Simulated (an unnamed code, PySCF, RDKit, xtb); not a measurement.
**Solving C2H5K, step by step**

Given the formula C2H5K and nothing else, which arrangement of the atoms is the most stable in the gas at 298.15 K, and what are its properties?

Plan: many cheap relaxations first (GFN2-xTB), then density-functional screening, relaxation at PBE0-D3(BJ)/def2-SVP, vibrations and a final energy. The numbers are computed, not measured.

4 further runs of the same task are left out: 4 set aside as unsound or not needed.

**1. Possible bonding patterns**

A program enumerates the bonding patterns with one Lewis structure each (two rings at most, one unusual centre or charged pair), with their diastereomers. O–O, O–halogen and N–halogen bonds and N–N–N chains are not drawn. That gives 2 candidates.

```
label           SMILES     spin
 c306  [CH2+][K-][CH3]  singlet
 c656        C[CH2][K]  singlet
```

Candidates are built by distance geometry, with a force field where one applies, in up to four conformers (letters a to d). 10 starts with atoms placed at random are added, to find patterns that the rules miss.

**2. Cheap relaxation of all starts**

All 12 starts are relaxed the same way. One of them, c606 (atoms placed at random), in full:

Contents of start.xyz:

```xyz
8
c606
C      1.123860    -2.003560     0.035000
C     -0.129110     1.870400     0.763920
K     -0.054470     0.116480    -0.999950
H     -0.993910     1.506290     1.304610
H      0.415830     0.444360     0.973180
H     -0.002400    -1.304370     0.650460
H     -1.774300     0.233790     1.204890
H      1.885820     1.218650    -0.712240
```

The run is started by

```sh
$ xtb start.xyz --gfn 2 --opt
```

The log of the run (excerpt; [...] marks lines left out):

```text
* xtb version 6.7.1
[...]
          :  # basis functions                  17          :
[...]
          :  # electrons                        14          :
[...]
          :  Hamiltonian                  GFN2-xTB          :
[...]
          :  net charge                          0          :
          :  unpaired electrons                  0          :
[...]
   *** convergence criteria satisfied after 110 iterations ***
[...]
   *** GEOMETRY OPTIMIZATION CONVERGED AFTER 53 ITERATIONS ***
[...]
   *** convergence criteria satisfied after 3 iterations ***
[...]
         ::                     SUMMARY                     ::
         :::::::::::::::::::::::::::::::::::::::::::::::::::::
         :: total energy              -6.970853348332 Eh    ::
         :: gradient norm              0.000899572679 Eh/a0 ::
         :: HOMO-LUMO gap              1.253416949951 eV    ::
         ::.................................................::
         :: SCC energy                -7.067209001521 Eh    ::
         :: -> isotropic ES            0.036314688747 Eh    ::
         :: -> anisotropic ES          0.003747252982 Eh    ::
         :: -> anisotropic XC          0.004356671923 Eh    ::
         :: -> dispersion             -0.002933631132 Eh    ::
         :: repulsion energy           0.096355653189 Eh    ::
         :: add. restraining           0.000000000000 Eh    ::
         :: total charge              -0.000000000000 e     ::
         :::::::::::::::::::::::::::::::::::::::::::::::::::::
[...]
         7        2.0000           -0.2663202              -7.2469 (HOMO)
         8                         -0.2202580              -5.9935 (LUMO)
[...]
          | TOTAL ENERGY               -6.970853348332 Eh   |
          | GRADIENT NORM               0.000899572679 Eh/α |
          | HOMO-LUMO GAP               1.253416949951 eV   |
           -------------------------------------------------
[...]
```

**3. What the search left**

12 of the 12 relaxations converged; 5 ended on a minimum already found. 7 distinct structures remain:

```
label             start            SMILES after     spin  energy (kcal/mol)        note
 c505            random      [CH2]1[CH2][KH]1 ‡  singlet                0.0            
 c301            random       [CH2][CH2].[KH] ‡  singlet                2.2  fell apart
 c957  random and drawn               C[CH2][K]  singlet               10.7            
 c419            random  [CH][CH].[H][H].[KH] ‡  singlet               49.4  fell apart
 c240            random  [CH][CH].[H][H].[KH] ‡  singlet               49.5  fell apart
 c468            random   [CH2][CH][K].[H][H] ‡  singlet               54.1  fell apart
c306a             drawn         [CH2][K][CH3] ‡  singlet              108.9
```

‡ marks the bonded skeleton alone, with all bonds drawn single: no Lewis structure was assigned that passes a check against the bond lengths.

**4. Second filter: single points**

A choice of the minima (the low ones first, few conformers of a pattern, up to a cap) and the lowest that fell apart get a single point at r2SCAN-D4/def2-SVP on the tight-binding geometry, and one at HF/STO-3G for comparison. The lowest singlets are also tried as triplets at the same geometry (label ending in t). The first, c505:

Contents of input.yaml:

```yaml
crystal:
  periodic: [false, false, false]
  atoms:
    - {symbol: C, position_ang: [-0.692378, -1.143957, 0.022793]}
    - {symbol: C, position_ang: [-0.856971, 0.146696, 0.229420]}
    - {symbol: K, position_ang: [2.317961, -0.122863, 0.080413]}
    - {symbol: H, position_ang: [-0.550979, -1.839892, 0.833847]}
    - {symbol: H, position_ang: [-0.861443, 0.574393, 1.218664]}
    - {symbol: H, position_ang: [-1.051410, 0.830691, -0.580280]}
    - {symbol: H, position_ang: [-0.742280, -1.573425, -0.964389]}
    - {symbol: H, position_ang: [4.108509, 0.106067, 0.057541]}
basis:
  gaussian:
    orbitals: def2-SVP
hamiltonian:
  xc: {name: r2SCAN}
  dispersion: d4
scf:
  lower_state_search: off
```

The run is started by

```sh
$ dft run input.yaml --threads 2 --pin off --max-ram 4350MiB --events-out events.jsonl --progress --plain --runs-dir runs
```

The log of the run (excerpt; [...] marks lines left out):

```text
Warning: RAYON_NUM_THREADS=2 ignored (pool sized by the plan → 2); use --threads N
Functional definition: r2SCAN
  name "r2SCAN"
[...]
882 factors; their error is unknown
[...]
mean field -18471.23402173 eV, -678.8053300464 hartree, gradient 4.3e-6 eV, S^2 0.000000; 0 other end points of the search recorded, 0 dependent functions left out
reference -18471.23403803 eV, -678.8053306453 hartree; 18, 18 occupied and 59, 59 virtual orbitals, 882 factors
Total energy: -18471.25993805 eV, -678.8062824538 hartree
Checks for a lower state left out: stability, starts, cluster_reference, orbital_swaps, neighbouring_geometries, increment
```

Wall time 2.8 s (2 threads of Intel Xeon at 2.50GHz (Skylake/Cascade Lake), shared host).

Relative energies in kcal/mol, each column from its lowest structure that stays in one piece:

```
 label              SMILES     spin  GFN2-xTB  HF/STO-3G  r2SCAN-D4/def2-SVP
  c957           C[CH2][K]  singlet      10.7        0.0                 0.0
 c957t           C[CH2][K]  triplet         –          –                27.5
  c301   [CH2][CH2].[KH] ‡  singlet       2.2       69.5                37.2
  c505  [CH2]1[CH2][KH]1 ‡  singlet       0.0       61.5                37.2
c306at     [CH2][K][CH3] ‡  triplet         –          –                76.1
 c306a     [CH2][K][CH3] ‡  singlet     108.9      118.3                91.2
 c505t  [CH2]1[CH2][KH]1 ‡  triplet         –          –                93.3
```

‡ marks the bonded skeleton alone, with all bonds drawn single: no Lewis structure was assigned that passes a check against the bond lengths.

**5. Refinement at PBE0-D3(BJ)/def2-SVP**

3 candidates are relaxed at PBE0-D3(BJ)/def2-SVP (chosen among the lowest in one piece, with other spins of them). The first, c957:

Contents of input.yaml:

```yaml
crystal:
  periodic: [false, false, false]
  atoms:
    - {symbol: C, position_ang: [-0.561802, 0.159234, 1.123793]}
    - {symbol: C, position_ang: [-0.439272, 0.075710, -0.391016]}
    - {symbol: K, position_ang: [2.149552, 0.022702, -1.339076]}
    - {symbol: H, position_ang: [-0.092542, 1.064353, 1.511441]}
    - {symbol: H, position_ang: [-0.965495, 0.930664, -0.828975]}
    - {symbol: H, position_ang: [-1.613058, 0.178545, 1.445371]}
    - {symbol: H, position_ang: [-0.096447, -0.700309, 1.607525]}
    - {symbol: H, position_ang: [-0.966676, -0.821799, -0.732763]}
basis:
  gaussian: {orbitals: def2-SVP}
hamiltonian: {xc: {name: PBE0}, dispersion: d3bj}
scf: {lower_state_search: "off"}
relax: {f_tol: 0.003}
```

The run is started by

```sh
$ dft run input.yaml --threads 2 --pin off --max-ram 4350MiB --events-out events.jsonl --progress --plain --runs-dir runs
```

The log of the run (excerpt; [...] marks lines left out):

```text
Warning: RAYON_NUM_THREADS=2 ignored (pool sized by the plan → 2); use --threads N
[...]
Functional definition: PBE0
  name "PBE0"
[...]
857 factors; integrals over basis functions are off by at most 3.2e-4 eV
[...]
mean field -18467.93605920 eV, -678.6841321590 hartree, gradient 1.9e-6 eV, S^2 0.000000; 0 other end points of the search recorded, 0 dependent functions left out
[...]
Atom 4 at    -0.952172     0.931712    -0.871118 Å, force     0.000146     0.000071     0.000017 eV/Å
Atom 5 at    -1.617123     0.180177     1.491941 Å, force    -0.000166    -0.000010     0.000131 eV/Å
Atom 6 at    -0.090546    -0.696497     1.630503 Å, force    -0.000082     0.000069     0.000050 eV/Å
Atom 7 at    -0.953705    -0.826314    -0.774822 Å, force     0.000136    -0.000010     0.000088 eV/Å
Dipole moment:     1.340282    -0.031567    -0.555288 e Å
Checks for a lower state left out: stability, starts, cluster_reference, orbital_swaps, neighbouring_geometries, increment
```

It took 19 s on 2 threads of Intel Xeon at 2.50GHz (Skylake/Cascade Lake), shared host.

Energy change by step (eV): 0.0000, -0.0311, -0.0336, -0.0338, -0.0338, -0.0338, -0.0338.

After the run. Bond lengths: C1–C2 1.524 Å, C2–K3 2.714 Å, C1–H4 1.106 Å, C2–H5 1.108 Å, C1–H6 1.114 Å, C1–H7 1.106 Å, C2–H8 1.108 Å. Some angles: C1–C2–K3 115.3°, C1–C2–H5 109.9°, C1–C2–H8 109.9°, K3–C2–H5 108.0°, K3–C2–H8 108.0°, C2–C1–H4 112.4°, C2–C1–H6 114.9°, C2–C1–H7 112.4°, H5–C2–H8 105.2°, H4–C1–H6 105.4°.

**6. The relaxed candidates**

```
label     spin  r2SCAN-D4/def2-SVP (kcal/mol)  PBE0-D3(BJ)/def2-SVP, relaxed (kcal/mol)  time                             note
 c957  singlet                            0.0                                       0.0  19 s                                 
c957t  triplet                           27.5                                      15.3  77 s          fell apart ([CH2]C.[K])
 c505  singlet                           37.2                                      19.9  81 s  rearranged to [CH2][CH2].[KH] ‡
```

‡ marks the bonded skeleton alone, with all bonds drawn single: no Lewis structure was assigned that passes a check against the bond lengths.

c957: Bond lengths: C1–C2 1.524 Å, C2–K3 2.714 Å, C1–H4 1.106 Å, C2–H5 1.108 Å, C1–H6 1.114 Å, C1–H7 1.106 Å, C2–H8 1.108 Å. Some angles: C1–C2–K3 115.3°, C1–C2–H5 109.9°, C1–C2–H8 109.9°, K3–C2–H5 108.0°, K3–C2–H8 108.0°, C2–C1–H4 112.4°, C2–C1–H6 114.9°, C2–C1–H7 112.4°, H5–C2–H8 105.2°, H4–C1–H6 105.4°.

c957t: Bond lengths: C1–C2 1.481 Å, C1–H4 1.103 Å, C2–H5 1.094 Å, C1–H6 1.109 Å, C1–H7 1.103 Å, C2–H8 1.094 Å. Angles: C1–C2–H5 120.9°, C1–C2–H8 120.9°, C2–C1–H4 112.2°, C2–C1–H6 111.7°, C2–C1–H7 112.2°, H5–C2–H8 117.1°, H4–C1–H6 106.0°, H4–C1–H7 108.2°, H6–C1–H7 106.0°.

c505: Bond lengths: C1–C2 1.334 Å, C1–H4 1.097 Å, C2–H5 1.097 Å, C2–H6 1.095 Å, C1–H7 1.095 Å, K3–H8 2.294 Å. Angles: C1–C2–H5 120.5°, C1–C2–H6 122.0°, C2–C1–H4 120.5°, C2–C1–H7 122.0°, H5–C2–H6 117.5°, H4–C1–H7 117.5°.

**7. Harmonic analysis of the finalists**

Harmonic vibrations at PBE0-D3(BJ)/def2-SVP test each finalist and give the zero-point energy and the thermal terms. The first, c957:

Contents of input.yaml:

```yaml
crystal:
  periodic: [false, false, false]
  atoms:
    - {symbol: C, position_ang: [-0.568563, 0.158638, 1.117149]}
    - {symbol: C, position_ang: [-0.431413, 0.075487, -0.398649]}
    - {symbol: K, position_ang: [2.116621, 0.022117, -1.332837]}
    - {symbol: H, position_ang: [-0.088840, 1.063781, 1.534133]}
    - {symbol: H, position_ang: [-0.952172, 0.931712, -0.871118]}
    - {symbol: H, position_ang: [-1.617123, 0.180177, 1.491941]}
    - {symbol: H, position_ang: [-0.090546, -0.696497, 1.630503]}
    - {symbol: H, position_ang: [-0.953705, -0.826314, -0.774822]}
basis:
  gaussian: {orbitals: def2-SVP}
hamiltonian: {xc: pbe0, dispersion: d3bj}
scf: {lower_state_search: "off"}
phonons: {}
```

The run is started by

```sh
$ dft run input.yaml --threads 2 --pin off --max-ram 4350MiB --events-out events.jsonl --progress --plain --runs-dir runs
```

The log of the run (excerpt; [...] marks lines left out):

```text
Warning: RAYON_NUM_THREADS=2 ignored (pool sized by the plan → 2); use --threads N
[... 2 set-up lines as earlier in the session ...]
[...]
857 factors; integrals over basis functions are off by at most 3.3e-4 eV
[...]
mean field -18467.96983950 eV, -678.6853735622 hartree, gradient 1.8e-6 eV, S^2 0.000000; 0 other end points of the search recorded, 0 dependent functions left out
[...]
Atom 6 at    -0.090546    -0.696497     1.630503 Å, force    -0.000081     0.000069     0.000055 eV/Å
Atom 7 at    -0.953705    -0.826314    -0.774822 Å, force     0.000139    -0.000006     0.000085 eV/Å
Dipole moment:     1.340282    -0.031567    -0.555288 e Å
Vibrations: 95.69 171.33 284.73 405.89 863.43 874.50 1017.22 1079.29 1229.27 1374.73 1432.60 1456.84 1475.92 2933.48 3003.23 3029.32 3050.87 3077.13 cm⁻¹, zero-point energy 1.664827 eV
Checks for a lower state left out: stability, starts, cluster_reference, orbital_swaps, neighbouring_geometries, increment
```

It took 1.9 min on 2 threads of Intel Xeon at 2.50GHz (Skylake/Cascade Lake), shared host.

**8. c505 is a saddle point: moving off it**

The lowest mode of c505 is imaginary, 60i cm⁻¹. The structure is pushed 0.25 Å along it and relaxed again.

Contents of input.yaml:

```yaml
crystal:
  periodic: [false, false, false]
  atoms:
    - {symbol: C, position_ang: [-0.524068, -1.127393, 0.038929]}
    - {symbol: C, position_ang: [-0.724895, 0.178630, 0.234419]}
    - {symbol: K, position_ang: [2.402055, 0.079693, -1.083177]}
    - {symbol: H, position_ang: [0.302618, -1.631909, 0.563815]}
    - {symbol: H, position_ang: [-0.075638, 0.755003, 0.912946]}
    - {symbol: H, position_ang: [-1.547044, 0.701930, -0.258461]}
    - {symbol: H, position_ang: [-1.160514, -1.725152, -0.612998]}
    - {symbol: H, position_ang: [3.043092, -0.443839, 1.079355]}
basis:
  gaussian:
    orbitals: def2-SVP
hamiltonian:
  xc: pbe0
  dispersion: d3bj
scf:
  lower_state_search: off
relax:
  f_tol: 0.003
```

The run is started by

```sh
$ dft run input.yaml --threads 2 --pin off --max-ram 4350MiB --events-out events.jsonl --progress --plain --runs-dir runs
```

The log of the run (excerpt; [...] marks lines left out):

```text
Warning: RAYON_NUM_THREADS=2 ignored (pool sized by the plan → 2); use --threads N
[...]
[... 2 set-up lines as earlier in the session ...]
[...]
858 factors; integrals over basis functions are off by at most 2.6e-4 eV
[...]
mean field -18467.10294281 eV, -678.6535156965 hartree, gradient 1.1e-6 eV, S^2 0.000000; 0 other end points of the search recorded, 0 dependent functions left out
[...]
Atom 4 at    -0.320936     0.914235     0.888710 Å, force    -0.000252    -0.001079    -0.000840 eV/Å
Atom 5 at    -1.684268     0.605585    -0.347995 Å, force     0.000078    -0.000394    -0.000341 eV/Å
Atom 6 at    -0.939958    -1.760778    -0.551431 Å, force     0.000648    -0.000522     0.000088 eV/Å
Atom 7 at     3.050646    -0.934005     0.891602 Å, force     0.000234     0.000067    -0.000172 eV/Å
Dipole moment:    -0.545530     0.774480    -1.301878 e Å
Checks for a lower state left out: stability, starts, cluster_reference, orbital_swaps, neighbouring_geometries, increment
```

Run time: 41 s. Hardware: 2 threads of Intel Xeon at 2.50GHz (Skylake/Cascade Lake), shared host.

The energy changes by -0.11 kcal/mol.

**9. Zero-point energy and free-energy terms**

At 298.15 K and 1 atm, ideal gas, rigid rotor and harmonic oscillator:

```
label             SMILES     spin  point group  lowest mode (cm⁻¹)  zero-point (kcal/mol)  G − E (kcal/mol)
 c957          C[CH2][K]  singlet           Cs                  96                   38.4              20.6
 c505  [CH2][CH2].[KH] ‡  singlet           C1                  71                   34.3              14.7
```

Chiral structures get −RT ln 2 for their mirror image.

‡ marks the bonded skeleton alone, with all bonds drawn single: no Lewis structure was assigned that passes a check against the bond lengths.

**10. Energies at the top level**

Single points at CCSD(T)/def2-TZVPP on the refined geometries decide the order.

c957, CCSD(T)/def2-TZVPP:

Contents of input.yaml:

```yaml
crystal:
  periodic: [false, false, false]
  atoms:
    - {symbol: C, position_ang: [-0.568563, 0.158638, 1.117149]}
    - {symbol: C, position_ang: [-0.431413, 0.075487, -0.398649]}
    - {symbol: K, position_ang: [2.116621, 0.022117, -1.332837]}
    - {symbol: H, position_ang: [-0.088840, 1.063781, 1.534133]}
    - {symbol: H, position_ang: [-0.952172, 0.931712, -0.871118]}
    - {symbol: H, position_ang: [-1.617123, 0.180177, 1.491941]}
    - {symbol: H, position_ang: [-0.090546, -0.696497, 1.630503]}
    - {symbol: H, position_ang: [-0.953705, -0.826314, -0.774822]}
basis:
  gaussian:
    orbitals: def2-TZVPP
correlation:
  method: ccsd_t
  frozen_orbitals: {K: 5, H: 0, C: 1}
```

The run is started by

```sh
$ dft run input.yaml --threads 2 --pin off --max-ram 4350MiB --events-out events.jsonl --progress --plain --runs-dir runs
```

The log of the run (excerpt; [...] marks lines left out):

```text
Warning: RAYON_NUM_THREADS=2 ignored (pool sized by the plan → 2); use --threads N
Functional definition: HF
  name "HF"
[...]
1078 factors; integrals over basis functions are off by at most 1.1e-3 eV
[...]
mean field -18442.91748158 eV, -677.7647163896 hartree, gradient 6.4e-6 eV, S^2 0.000000; 0 other end points of the search recorded, 0 dependent functions left out
7 core orbitals not correlated: weight in the atoms' cores, before any rotation towards them, 1.000 or more for the frozen orbitals, at most 0.000 for the correlated occupied ones
reference -18442.91748158 eV, -677.7647163896 hartree; 11, 11 occupied and 147, 147 virtual orbitals, 1078 factors
second order -14.70323397 eV of doubles, -0.00000000 eV of singles
cycle   1  -15.33317294 eV  change   -6.3e-1 eV  update   8.2e-2
[...]
cycle  12  -15.70108709 eV  change   -1.3e-5 eV  update   1.4e-5
perturbative correction -0.51126124 eV, -0.0187885039 hartree
Total energy: -18459.12982991 eV, -678.3605092015 hartree
```

Run time: 44 s. Hardware: 2 threads of Intel Xeon at 2.50GHz (Skylake/Cascade Lake), shared host; peak memory 1.4 GiB.

**11. c505 at CCSD(T)/def2-TZVPP**

Contents of input.yaml:

```yaml
crystal:
  periodic: [false, false, false]
  atoms:
    - {symbol: C, position_ang: [-0.423446, -1.051207, 0.103971]}
    - {symbol: C, position_ang: [-0.824293, 0.217771, 0.207563]}
    - {symbol: K, position_ang: [2.418800, 0.219259, -0.991403]}
    - {symbol: H, position_ang: [0.439060, -1.423897, 0.673811]}
    - {symbol: H, position_ang: [-0.320936, 0.914235, 0.888710]}
    - {symbol: H, position_ang: [-1.684268, 0.605585, -0.347995]}
    - {symbol: H, position_ang: [-0.939958, -1.760778, -0.551431]}
    - {symbol: H, position_ang: [3.050646, -0.934005, 0.891602]}
basis:
  gaussian: {orbitals: def2-TZVPP}
correlation: {method: ccsd_t, frozen_orbitals: {K: 5, H: 0, C: 1}}
```

The run is started by

```sh
$ dft run input.yaml --threads 2 --pin off --max-ram 4350MiB --events-out events.jsonl --progress --plain --runs-dir runs
```

The log of the run (excerpt; [...] marks lines left out):

```text
Warning: RAYON_NUM_THREADS=2 ignored (pool sized by the plan → 2); use --threads N
[... 2 set-up lines as earlier in the session ...]
[...]
1073 factors; integrals over basis functions are off by at most 1.0e-3 eV
[...]
mean field -18442.59363829 eV, -677.7528153684 hartree, gradient 1.7e-6 eV, S^2 0.000000; 0 other end points of the search recorded, 0 dependent functions left out
7 core orbitals not correlated: weight in the atoms' cores, before any rotation towards them, 1.000 or more for the frozen orbitals, at most 0.000 for the correlated occupied ones
reference -18442.59363829 eV, -677.7528153684 hartree; 11, 11 occupied and 147, 147 virtual orbitals, 1073 factors
second order -14.16509862 eV of doubles, -0.00000000 eV of singles
cycle   1  -14.91183905 eV  change   -7.5e-1 eV  update   7.9e-2
[...]
cycle  10  -15.34510726 eV  change    2.4e-5 eV  update   2.4e-5
perturbative correction -0.48649352 eV, -0.0178783072 hartree
Total energy: -18458.42523908 eV, -678.3346159661 hartree
```

Run time: 41 s. Hardware: 2 threads of Intel Xeon at 2.50GHz (Skylake/Cascade Lake), shared host; peak memory 1.4 GiB.

**12. The ranking**

Energies in kcal/mol from c957; G adds the thermal terms to the CCSD(T)/def2-TZVPP energy.

```
label             SMILES     spin  PBE0-D3(BJ)/def2-SVP  HF/def2-TZVPP  MP2/def2-TZVPP  CCSD(T)/def2-TZVPP     G  share at equilibrium     T1
 c957          C[CH2][K]  singlet                   0.0            0.0             0.0                 0.0   0.0               100.0 %  0.019
 c505  [CH2][CH2].[KH] ‡  singlet                  19.7            7.5            19.9                16.2  10.3               < 0.1 %  0.013
```

‡ marks the bonded skeleton alone, with all bonds drawn single: no Lewis structure was assigned that passes a check against the bond lengths.

Lowest found: c957, `C[CH2][K]`, a singlet of point group Cs. Bond lengths: C1–C2 1.524 Å, C2–K3 2.714 Å, C1–H4 1.106 Å, C2–H5 1.108 Å, C1–H6 1.114 Å, C1–H7 1.106 Å, C2–H8 1.108 Å. Some angles: C1–C2–K3 115.3°, C1–C2–H5 109.9°, C1–C2–H8 109.9°, K3–C2–H5 108.0°, K3–C2–H8 108.0°, C2–C1–H4 112.4°, C2–C1–H6 114.9°, C2–C1–H7 112.4°, H5–C2–H8 105.2°, H4–C1–H6 105.4°.

```xyz
8

C    -0.5686    0.1586    1.1171
C    -0.4314    0.0755   -0.3986
K     2.1166    0.0221   -1.3328
H    -0.0888    1.0638    1.5341
H    -0.9522    0.9317   -0.8711
H    -1.6171    0.1802    1.4919
H    -0.0905   -0.6965    1.6305
H    -0.9537   -0.8263   -0.7748
```

(Continued in part 2 of 2.)
